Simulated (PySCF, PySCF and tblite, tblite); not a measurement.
# C5H5F3O2: a path driven as rotation about a bond, and NMR exchange

How fast is rotation about a bond in C5H5F3O2 (`CC(=O)/C=C(\O)C(F)(F)F`), and when do the exchanging lines merge?

Computed with tblite 0.8.0 (tight binding) and PySCF 2.14.0 (DFT, with response routines of our own); each step states its level. Atoms count from 0 throughout.

## 1. The molecule as given

15 atoms, charge 0, multiplicity 1; geometry from: force field or distance geometry start.

Bonds of the start (Å): C0–C1 1.49, C0–H10 1.09, C0–H11 1.10, C0–H12 1.09, C1–C3 1.49, C1–O2 1.23, C3–C4 1.35, C3–H13 1.08, C4–C6 1.52, C4–O5 1.40, C6–F7 1.36, C6–F8 1.36, C6–F9 1.35, O5–H14 0.98.

## 2. GFN2-xTB relaxation, start minimum

Job settings and geometry (Å):

```
{"job": {"xc": "GFN2-xTB", "basis": "xTB", "kind": "relax"}, "charge": 0, "multiplicity": 1}
C     -2.531700     0.589000    -0.056800
C     -1.353300    -0.297600    -0.274100
O     -1.459300    -1.499100    -0.538400
C      0.002600     0.301800    -0.111700
C      1.130300    -0.425500    -0.257100
O      1.107100    -1.779300    -0.596500
C      2.505200     0.193800    -0.102600
F      3.221700    -0.403500     0.893600
F      2.440700     1.508800     0.222800
F      3.236400     0.107400    -1.231100
H     -2.253500     1.644200    -0.051200
H     -3.017000     0.342100     0.899600
H     -3.253600     0.442400    -0.865300
H      0.048200     1.346800     0.152100
H      0.171700    -2.063400    -0.668400
```

Launch:

```console
OMP_NUM_THREADS=1 python ens_run.py task.json out
```

The driver reads the study from task.json and runs its stages one after another.

The program printed:

```text
step      E/eV     max force
  0    -967.67802    2.854
  1    -967.81526    1.360
  2    -967.83748    0.655
  3    -967.85128    0.279
  4    -967.86130    0.172
  5    -967.86466    0.172
  6    -967.86888    0.130
  7    -967.87061    0.083
  8    -967.87158    0.072
  9    -967.87229    0.076
 10    -967.87301    0.078
 11    -967.87360    0.059
 12    -967.87406    0.046
 13    -967.87437    0.036
 14    -967.87459    0.040
 15    -967.87478    0.041
 16    -967.87499    0.039
 17    -967.87526    0.049
 18    -967.87558    0.056
 19    -967.87593    0.056
 20    -967.87622    0.040
 21    -967.87641    0.035
 22    -967.87654    0.040
 23    -967.87665    0.038
 24    -967.87675    0.033
 25    -967.87686    0.036
 26    -967.87698    0.033
 27    -967.87711    0.034
 28    -967.87724    0.032
 29    -967.87737    0.024
 30    -967.87747    0.027
 31    -967.87755    0.032
 32    -967.87763    0.030
 33    -967.87771    0.024
 34    -967.87778    0.022
 35    -967.87787    0.032
 36    -967.87799    0.044
 37    -967.87822    0.052
 38    -967.87863    0.068
 39    -967.87938    0.097
 40    -967.88070    0.147
 41    -967.88296    0.175
 42    -967.88616    0.136
 43    -967.88208    0.508
 44    -967.88894    0.166
 45    -967.89180    0.095
 46    -967.89319    0.132
 47    -967.89481    0.171
 48    -967.89629    0.100
 49    -967.89707    0.091
 50    -967.89779    0.075
 51    -967.89851    0.086
 52    -967.89955    0.067
 53    -967.89991    0.124
 54    -967.90086    0.069
 55    -967.90123    0.053
 56    -967.90164    0.051
 57    -967.90184    0.048
 58    -967.90203    0.037
 59    -967.90220    0.027
 60    -967.90232    0.021
 61    -967.90239    0.019
 62    -967.90243    0.021
 63    -967.90249    0.024
 64    -967.90257    0.023
 65    -967.90263    0.026
 66    -967.90268    0.019
 67    -967.90272    0.016
 68    -967.90274    0.014
 69    -967.90277    0.013
 70    -967.90279    0.014
 71    -967.90280    0.012
 72    -967.90282    0.012
 73    -967.90284    0.013
 74    -967.90285    0.009
 75    -967.90286    0.007
 76    -967.90287    0.007
 77    -967.90288    0.006
 78    -967.90288    0.006
 79    -967.90289    0.005
 80    -967.90289    0.004
 81    -967.90289    0.003
```

Relaxing gained 0.225 eV and moved the atoms by 0.34 Å on average (rms).

## 3. Relaxed scan, rotation

Job settings and geometry (Å):

```
{"job": {"xc": "GFN2-xTB", "basis": "xTB", "coordinate": [["t", [0, 1, 3, 4], 0.25], ["t", [0, 1, 3, 13], 0.25], ["t", [2, 1, 3, 4], 0.25], ["t", [2, 1, 3, 13], 0.25]], "kind": "drive"}, "charge": 0, "multiplicity": 1}
C     -2.517920     0.571962    -0.057905
C     -1.328524    -0.296477    -0.331973
O     -1.431222    -1.441494    -0.755735
C     -0.025528     0.303277    -0.063821
C      1.094750    -0.416220    -0.287122
O      1.128351    -1.653949    -0.738062
C      2.480820     0.156071    -0.021627
F      3.107977    -0.502992     0.959447
F      2.431435     1.442986     0.348096
F      3.261713     0.092973    -1.103639
H     -2.459385     1.472821    -0.665643
H     -2.516294     0.873591     0.987644
H     -3.435109     0.035558    -0.284061
H      0.028062     1.311097     0.306943
H      0.176459    -1.941214    -0.877634
```

The program printed:

```text
point  coordinate     E/eV
  0     14.400     -967.86667
  1     28.900     -967.76632
  2     43.700     -967.62696
  3     59.000     -967.49619
  4     74.400     -967.40262
  5     89.800     -967.35664
  6    105.000     -967.34819
  7    120.100     -967.36036
  8    135.100     -967.38884
  9    150.200     -967.41941
 10    165.100     -967.43353
 11    180.000     -967.43681
```

The highest point is number 6, 12.0 kcal/mol above the first.

## 4. Nudged elastic band, leg 1

Changed since step 3:

```diff
@@ -1,2 +1,2 @@
-{"job": {"xc": "GFN2-xTB", "basis": "xTB", "coordinate": [["t", [0, 1, 3, 4], 0.25], ["t", [0, 1, 3, 13], 0.25], ["t", [2, 1, 3, 4], 0.25], ["t", [2, 1, 3, 13], 0.25]], "kind": "drive"}, "charge": 0, "multiplicity": 1}
+{"job": {"xc": "GFN2-xTB", "basis": "xTB", "kind": "neb"}, "charge": 0, "multiplicity": 1}
 C     -2.517920     0.571962    -0.057905
```

The program printed:

```text
image   E - E0 / eV
  0       0.0000
  1       0.2537
  2       0.5430
  3       0.5407
  4       0.5017
  5       0.4700
  6       0.4567
```

The highest point is number 2, 12.5 kcal/mol above the first.

## 5. Saddle search, leg 1

Job settings and geometry (Å):

```
{"job": {"xc": "GFN2-xTB", "basis": "xTB", "kind": "saddle"}, "charge": 0, "multiplicity": 1}
C     -2.283144     0.510624    -0.215696
C     -1.416748    -0.473734     0.523735
O     -1.812204    -1.525876     0.949489
C      0.000165    -0.006227     0.679657
C      0.978065    -0.313749    -0.166857
O      0.903759    -1.100762    -1.259507
C      2.374980     0.245612     0.037411
F      3.068395    -0.461195     0.943522
F      2.333269     1.506408     0.500863
F      3.092631     0.264784    -1.082085
H     -1.722215     1.003508    -1.005558
H     -2.616280     1.272812     0.487033
H     -3.159121     0.008911    -0.619234
H      0.204990     0.626388     1.527889
H      0.053458    -1.557502    -1.300663
```

The program printed:

```text
step      E/eV     max force
  0    -967.35985   0.0626
  1    -967.35887   0.0848
  2    -967.35470   0.2326
  3    -967.35866   0.0563
  4    -967.35770   0.0752
  5    -967.35697   0.0858
  6    -967.35679   0.0637
  7    -967.35596   0.1714
  8    -967.35692   0.0362
  9    -967.35695   0.0471
 10    -967.35717   0.0770
 11    -967.35785   0.0540
 12    -967.35906   0.1102
 13    -967.35836   0.0265
 14    -967.35926   0.0354
 15    -967.36015   0.0512
 16    -967.36112   0.0250
 17    -967.36220   0.0670
 18    -967.36162   0.0110
 19    -967.36227   0.0220
 20    -967.36291   0.0272
 21    -967.36353   0.0157
 22    -967.36427   0.0410
 23    -967.36386   0.0086
 24    -967.36429   0.0144
 25    -967.36471   0.0171
 26    -967.36510   0.0104
 27    -967.36559   0.0258
 28    -967.36603   0.0317
 29    -967.36642   0.0313
 30    -967.36676   0.0310
 31    -967.36712   0.0318
 32    -967.36728   0.0576
 33    -967.36741   0.0070
 34    -967.36706   0.1120
 35    -967.36746   0.0145
 36    -967.36747   0.0172
 37    -967.36748   0.0050
 38    -967.36748   0.0014
lowest wavenumbers (cm-1): -60.2 21.5 83.9 106.4 124.9 198.0
```

Point group C1; 1 imaginary mode, 60i cm⁻¹, carried by O2, C0, O5. Steps downhill from it reached both ends.

## 6. Shieldings, start: B3LYP/pcSseg-1 in methanol

Job settings and geometry (Å):

```
{"job": {"kind": "nmr", "xc": "B3LYP", "basis": "pcSseg-1", "solvent": "methanol", "pop": false}, "charge": 0, "multiplicity": 1}
C     -2.517920     0.571962    -0.057905
C     -1.328524    -0.296477    -0.331973
O     -1.431222    -1.441494    -0.755735
C     -0.025528     0.303277    -0.063821
C      1.094750    -0.416220    -0.287122
O      1.128351    -1.653949    -0.738062
C      2.480820     0.156071    -0.021627
F      3.107977    -0.502992     0.959447
F      2.431435     1.442986     0.348096
F      3.261713     0.092973    -1.103639
H     -2.459385     1.472821    -0.665643
H     -2.516294     0.873591     0.987644
H     -3.435109     0.035558    -0.284061
H      0.028062     1.311097     0.306943
H      0.176459    -1.941214    -0.877634
```

The program printed:

```text
coarse grid: 13960 points
cycle   1  E = -643.0791613643  dE =  1.808e+00  |g| = 1.312e+00  |ddm| = 3.595e+00
cycle   2  E = -642.4425799050  dE =  6.366e-01  |g| = 2.313e+00  |ddm| = 2.439e+00
cycle   3  E = -643.3609017249  dE = -9.183e-01  |g| = 2.809e-01  |ddm| = 1.842e+00
cycle   4  E = -643.3745899721  dE = -1.369e-02  |g| = 1.225e-01  |ddm| = 2.876e-01
cycle   5  E = -643.3769123010  dE = -2.322e-03  |g| = 3.460e-02  |ddm| = 9.011e-02
cycle   6  E = -643.3771467072  dE = -2.344e-04  |g| = 7.614e-03  |ddm| = 2.717e-02
cycle   7  E = -643.3771560768  dE = -9.370e-06  |g| = 3.025e-03  |ddm| = 6.160e-03
final grid: 140128 points
cycle   8  E = -643.4833637440  dE = -4.520e-05  |g| = 9.860e-03  |ddm| = 3.069e-02
cycle   9  E = -643.4833182722  dE =  4.547e-05  |g| = 1.838e-02  |ddm| = 1.945e-02
cycle  10  E = -643.4833812763  dE = -6.300e-05  |g| = 1.504e-03  |ddm| = 1.356e-02
cycle  11  E = -643.4833816654  dE = -3.890e-07  |g| = 3.334e-04  |ddm| = 1.103e-03
cycle  12  E = -643.4833816773  dE = -1.196e-08  |g| = 1.866e-04  |ddm| = 3.086e-04
cycle  13  E = -643.4833816838  dE = -6.420e-09  |g| = 3.963e-05  |ddm| = 1.468e-04
cycle  14  E = -643.4833816840  dE = -2.426e-10  |g| = 1.452e-05  |ddm| = 3.576e-05
converged SCF energy = -643.4833816840

GIAO shielding tensors (ppm)
atom      isotropic    diamagn.    paramagn.     s11        s22        s33       span
  0 C      148.246     249.779    -101.534    128.255    129.964    186.518     58.264
  1 C      -32.183     249.144    -281.327   -102.363    -90.694     96.508    198.870
  2 O     -182.146     405.769    -587.915   -577.327   -299.765    330.654    907.981
  3 C       75.749     262.067    -186.318    -22.885     95.129    155.003    177.888
  4 C       11.314     254.776    -243.462    -85.656     26.509     93.087    178.743
  5 O      179.085     394.205    -215.120     36.809    173.925    326.522    289.714
  6 C       51.044     241.562    -190.519     41.667     54.661     56.803     15.136
  7 F      254.476     470.302    -215.826    171.630    250.754    341.045    169.415
  8 F      263.003     476.478    -213.475    180.865    253.956    354.189    173.324
  9 F      258.487     468.600    -210.113    176.309    257.134    342.019    165.710
 10 H       29.003      28.917       0.085     25.838     28.581     32.589      6.751
 11 H       29.007      29.384      -0.377     25.842     28.603     32.576      6.734
 12 H       29.763      27.541       2.222     26.424     28.166     34.699      8.276
 13 H       25.465      36.081     -10.616     21.893     22.927     31.574      9.681
 14 H       17.740      32.249     -14.509      5.058     16.088     32.074     27.016
```

It took 27 s on 1 thread of Arm Neoverse V2, shared host; peak memory 0.91 GiB.

This run: HOMO -7.49 eV, LUMO -2.08 eV; dipole 4.04 D.

## 7. Shieldings, saddle of leg 1: B3LYP/pcSseg-1 in methanol

Job settings and geometry (Å):

```
{"job": {"kind": "nmr", "xc": "B3LYP", "basis": "pcSseg-1", "solvent": "methanol", "pop": false}, "charge": 0, "multiplicity": 1}
C     -2.228657     0.396928    -0.383282
C     -1.440367    -0.385649     0.633749
O     -1.899008    -1.276216     1.297200
C     -0.017693     0.072175     0.765360
C      0.946845    -0.265308    -0.083636
O      0.842749    -1.066963    -1.166544
C      2.368418     0.245150     0.063135
F      3.250377    -0.748621     0.202862
F      2.508387     1.043668     1.129288
F      2.748343     0.960290    -1.003707
H     -1.684316     0.474135    -1.321997
H     -2.369497     1.407990    -0.003628
H     -3.201329    -0.061227    -0.542614
H      0.204139     0.685447     1.624021
H     -0.028390    -1.481799    -1.210205
```

The program printed:

```text
coarse grid: 13960 points
cycle   1  E = -643.0475629380  dE =  1.776e+00  |g| = 1.326e+00  |ddm| = 3.563e+00
cycle   2  E = -642.3887268081  dE =  6.588e-01  |g| = 2.351e+00  |ddm| = 2.730e+00
cycle   3  E = -643.3330115972  dE = -9.443e-01  |g| = 3.071e-01  |ddm| = 2.090e+00
cycle   4  E = -643.3498249372  dE = -1.681e-02  |g| = 1.212e-01  |ddm| = 2.859e-01
cycle   5  E = -643.3521613794  dE = -2.336e-03  |g| = 3.675e-02  |ddm| = 9.077e-02
cycle   6  E = -643.3524380777  dE = -2.767e-04  |g| = 7.775e-03  |ddm| = 2.876e-02
cycle   7  E = -643.3524490132  dE = -1.094e-05  |g| = 3.491e-03  |ddm| = 7.314e-03
cycle   8  E = -643.3524515129  dE = -2.500e-06  |g| = 7.288e-04  |ddm| = 3.038e-03
final grid: 140128 points
cycle   9  E = -643.4601571259  dE = -4.749e-05  |g| = 7.752e-03  |ddm| = 2.849e-02
cycle  10  E = -643.4601384424  dE =  1.868e-05  |g| = 1.278e-02  |ddm| = 1.318e-02
cycle  11  E = -643.4601675441  dE = -2.910e-05  |g| = 2.066e-03  |ddm| = 9.344e-03
cycle  12  E = -643.4601682877  dE = -7.436e-07  |g| = 2.775e-04  |ddm| = 1.510e-03
cycle  13  E = -643.4601682953  dE = -7.655e-09  |g| = 1.528e-04  |ddm| = 2.336e-04
cycle  14  E = -643.4601683000  dE = -4.679e-09  |g| = 2.250e-05  |ddm| = 1.069e-04
cycle  15  E = -643.4601683001  dE = -8.913e-11  |g| = 9.086e-06  |ddm| = 2.094e-05
converged SCF energy = -643.4601683001

GIAO shielding tensors (ppm)
atom      isotropic    diamagn.    paramagn.     s11        s22        s33       span
  0 C      145.180     252.123    -106.944    120.398    127.705    187.436     67.037
  1 C      -32.442     248.338    -280.779   -120.979    -68.642     92.296    213.274
  2 O     -341.730     400.241    -741.971   -950.879   -410.302    335.992   1286.870
  3 C       65.998     263.705    -197.708    -22.714     87.230    133.477    156.191
  4 C       29.616     253.466    -223.850    -68.209     54.780    102.278    170.487
  5 O      220.889     392.861    -171.972    153.259    225.354    284.053    130.795
  6 C       50.061     241.990    -191.929     43.038     52.532     54.613     11.574
  7 F      256.890     469.549    -212.659    173.392    255.199    342.080    168.688
  8 F      261.000     475.088    -214.088    180.487    250.286    352.226    171.739
  9 F      255.544     471.856    -216.312    170.536    252.478    343.619    173.083
 10 H       28.973      31.613      -2.640     25.961     30.041     30.918      4.958
 11 H       28.990      29.107      -0.117     26.104     28.374     32.492      6.389
 12 H       29.665      28.503       1.162     26.641     27.430     34.924      8.282
 13 H       25.730      33.709      -7.978     23.326     24.660     29.205      5.879
 14 H       26.360      33.464      -7.104     18.817     25.058     35.205     16.388
```

Run time: 33 s. Hardware: 1 thread of Arm Neoverse V2, shared host; peak memory 0.92 GiB.

In short: HOMO -7.30 eV, LUMO -1.30 eV; dipole 3.52 D.

Orbitals, density, ELF and potential are computed afterwards from the orbital file.

Frontier orbitals at B3LYP/pcSseg-1, with the share of their density that lies nearest to each atom:

| orbital | energy (eV) | lies on |
| --- | --- | --- |
| HOMO | -7.30 | C3 30 %; O2, O5 about 20 % each; C4 18 % |
| LUMO | -1.30 | C1 37 %; O2 25 %; C4 8 % |

ELF in a plane through or near 4 of the atoms.

Values, 10 rows by 14 columns:
```
0.00 0.00 0.00 0.00 0.00 0.00 0.00 0.00 0.00 0.00 0.00 0.00 0.00 0.00
0.00 0.00 0.00 0.00 0.00 0.00 0.00 0.00 0.00 0.00 0.00 0.00 0.00 0.00
0.00 0.00 0.00 0.14 0.26 0.01 0.96 0.94 0.01 0.00 0.00 0.00 0.00 0.00
0.00 0.00 0.03 0.66 0.81 0.03 0.99 0.97 0.12 0.19 0.01 0.00 0.00 0.00
0.00 0.00 0.08 0.07 0.34 0.14 0.56 0.46 0.78 0.67 0.09 0.10 0.01 0.00
0.00 0.02 0.70 0.71 0.47 0.65 0.22 0.32 0.40 0.78 0.78 0.99 0.20 0.00
0.00 0.00 0.36 0.59 0.03 0.51 0.68 0.47 0.01 0.10 0.49 0.90 0.02 0.00
0.00 0.00 0.00 0.01 0.04 0.88 0.76 0.87 0.13 0.01 0.01 0.00 0.00 0.00
0.00 0.00 0.00 0.00 0.00 0.18 0.09 0.02 0.00 0.00 0.00 0.00 0.00 0.00
0.00 0.00 0.00 0.00 0.00 0.00 0.00 0.00 0.00 0.00 0.00 0.00 0.00 0.00
```
The map spans 11.7 Å across and 8.8 Å up, centred on the molecule. Atoms in the plane (x, y in Å): C3 (0.0, 0.7), C4 (-0.9, -0.2), O5 (-0.8, -1.6), H13 (-0.3, 1.7).

log10 of the density (e/Å³) in the same plane.

Ten even steps from ' ' (-4.0) to '@' (1.7):
```
                                                        
                                                        
                        ......                          
            ..::::....::----::::....                    
        ..--========--====++====--::::::..              
        ::==++****++==++******++==------::::..          
      ..--==********++++**####**++++====--::::..        
      ::--==********++++**####******++++==----::..      
    ..--==++++******++**##@@@@######****++==----..      
    ::==++**######****################****++==--::..    
    ::==**##%%########@@##****++************++==--..    
    ::==++######******####**++==++++++++++++++==::..    
    ..--==++**++++++**##%%##**++==============--::..    
      ::--========++##%%@@##**++==------------::..      
        ..::::::--++**######**++==::::::::::....        
              ..--==++****++++==--..........            
                ..::--====----::..                      
                  ..::::::....                          
                                                        
                                                        
```
The map spans 11.7 Å across and 8.8 Å up, centred on the molecule. Atoms in the plane (x, y in Å): C3 (0.0, 0.7), C4 (-0.9, -0.2), O5 (-0.8, -1.6), H13 (-0.3, 1.7).

On the surface of density 0.002 e/bohr³ the electrostatic potential runs from -1.57 V near O2 to 3.29 V near H14.

## 8. Shieldings, end: B3LYP/pcSseg-1 in methanol

Job settings and geometry (Å):

```
{"job": {"kind": "nmr", "xc": "B3LYP", "basis": "pcSseg-1", "solvent": "methanol", "pop": false}, "charge": 0, "multiplicity": 1}
C     -2.189570    -0.067360    -0.587340
C     -1.429020     0.246979     0.683928
O     -2.008584     0.519117     1.708429
C      0.046356     0.218534     0.665595
C      0.886694    -0.054244    -0.340721
O      0.634577    -0.378631    -1.613685
C      2.395325    -0.023489    -0.123720
F      2.947802    -1.214951    -0.381372
F      2.736970     0.300665     1.125800
F      2.985125     0.865498    -0.931586
H     -1.951039     0.655108    -1.367379
H     -3.254272     0.003395    -0.374145
H     -1.976968    -1.082298    -0.922103
H      0.478681     0.459106     1.626470
H     -0.316261    -0.409871    -1.791934
```

The program printed:

```text
coarse grid: 13960 points
cycle   1  E = -643.0475484411  dE =  1.802e+00  |g| = 1.337e+00  |ddm| = 3.610e+00
cycle   2  E = -642.3212534605  dE =  7.263e-01  |g| = 2.410e+00  |ddm| = 3.609e+00
cycle   3  E = -643.3416997273  dE = -1.020e+00  |g| = 3.106e-01  |ddm| = 2.935e+00
cycle   4  E = -643.3584519658  dE = -1.675e-02  |g| = 1.306e-01  |ddm| = 3.520e-01
cycle   5  E = -643.3611185154  dE = -2.667e-03  |g| = 3.446e-02  |ddm| = 1.158e-01
cycle   6  E = -643.3613551667  dE = -2.367e-04  |g| = 7.364e-03  |ddm| = 2.773e-02
cycle   7  E = -643.3613648400  dE = -9.673e-06  |g| = 2.341e-03  |ddm| = 5.399e-03
final grid: 140128 points
cycle   8  E = -643.4689266311  dE = -5.236e-05  |g| = 8.663e-03  |ddm| = 3.924e-02
cycle   9  E = -643.4688934281  dE =  3.320e-05  |g| = 1.602e-02  |ddm| = 1.908e-02
cycle  10  E = -643.4689400674  dE = -4.664e-05  |g| = 1.722e-03  |ddm| = 1.404e-02
cycle  11  E = -643.4689405805  dE = -5.131e-07  |g| = 2.967e-04  |ddm| = 1.408e-03
cycle  12  E = -643.4689405898  dE = -9.294e-09  |g| = 1.635e-04  |ddm| = 2.624e-04
cycle  13  E = -643.4689405948  dE = -5.088e-09  |g| = 2.222e-05  |ddm| = 1.187e-04
cycle  14  E = -643.4689405949  dE = -5.889e-11  |g| = 1.269e-05  |ddm| = 2.574e-05
converged SCF energy = -643.4689405949

GIAO shielding tensors (ppm)
atom      isotropic    diamagn.    paramagn.     s11        s22        s33       span
  0 C      148.639     254.039    -105.400    127.705    132.265    185.948     58.243
  1 C      -20.258     247.119    -267.377   -100.935    -58.058     98.218    199.153
  2 O     -303.495     401.051    -704.546   -850.880   -354.417    294.812   1145.692
  3 C       69.640     260.098    -190.458     -6.337     84.276    130.982    137.319
  4 C       19.136     252.909    -233.772    -84.165     42.383     99.191    183.355
  5 O      184.769     392.689    -207.920     91.624    169.704    292.981    201.357
  6 C       49.550     242.505    -192.955     41.475     51.808     55.365     13.890
  7 F      254.618     470.655    -216.038    172.057    251.680    340.115    168.058
  8 F      262.221     474.909    -212.688    183.462    253.827    349.376    165.914
  9 F      254.951     470.358    -215.407    172.431    252.231    340.192    167.761
 10 H       29.093      30.964      -1.871     25.622     29.729     31.929      6.307
 11 H       29.322      27.875       1.447     25.990     27.584     34.393      8.403
 12 H       29.096      31.138      -2.042     25.621     29.747     31.920      6.299
 13 H       25.987      34.386      -8.399     22.575     24.046     31.339      8.763
 14 H       24.431      34.335      -9.904     15.896     22.780     34.618     18.722
```

Run time: 28 s. Hardware: 1 thread of Arm Neoverse V2, shared host; peak memory 0.92 GiB.

In short: HOMO -7.47 eV, LUMO -1.97 eV; dipole 4.04 D.

(Part 1 of 2 ends here.)
